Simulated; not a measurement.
# MgO: the cost of one run

Method: DFT PBE, scalar-relativistic, plane waves, PAW.

28 further runs of the same task are left out: 28 set aside as unsound or not needed. Runs told in other sessions of the task aren't counted.

## (1) Starting point

It takes space group P3m1 (No. 156, trigonal). The conventional cell has a = 3.137 Å, b = 3.137 Å, c = 28.000 Å, α = 90.00°, β = 90.00°, γ = 120.00°. Mg (site symmetry 3m) is surrounded by 3 O at 1.95 Å. O (site symmetry 3m) has 3 Mg at 1.95 Å in its first shell of neighbours.

As a file:

```
Mg O
1.0
     3.13700    0.00000    0.00000
    -1.56850    2.71672    0.00000
     0.00000    0.00000   28.00000
Mg O
1 1
Direct
  0.33333 0.66667 0.51275
  0.66667 0.33333 0.48725
```

This is the geometry of the first run shown, built on a cell relaxed beforehand with the same method.

## (2) The scan

Atoms count from 1 in the order of the input.

The lattice constant and the buckling of a sheet are varied, nothing relaxed.

- lattice constant a of the sheet (both vectors scaled alike): 8 values from 3.137 to 3.434 Å
- buckling: height of Mg1 above O2: 8 values from 0.000 to 1.000 Å

Nothing else is relaxed. Points are written as (first, second).

## (3) Point (3.137 Å, 0.714 Å)

Along c the cell is not periodic, so the sheet has no images above or below.

input.yaml

```yaml
crystal:
  lattice:
    - [3.137, 0.0, 0.0]
    - [-1.5685, 2.7167216917, 0.0]
    - [0.0, 0.0, 28.0]
  atoms:
    - { symbol: Mg, position: [0.3333333333, 0.6666666667, 0.51275] }
    - { symbol: O, position: [0.6666666667, 0.3333333333, 0.48725] }
  periodic: [true, true, false]
basis:
  ecutwfc: 420
kpoints:
  mp_grid: { grid: [9, 9, 1] }
hamiltonian:
  xc: pbe
scf:
  occupations: { method: gaussian, width: 0.02 }
output:
  forces: true
  stress: true
  eigenvalues: true
```

On the command line:

```bash
$ dft run input.yaml --threads 4 --pin off --max-ram 12288MiB --backend cpu --events-out ev --progress --plain --runs-dir out
```

**Question.** How long does this run take on 4 threads of Arm Neoverse N1, shared host, and how much memory does it need?

About 2 s, with a peak of 0.45 GiB.
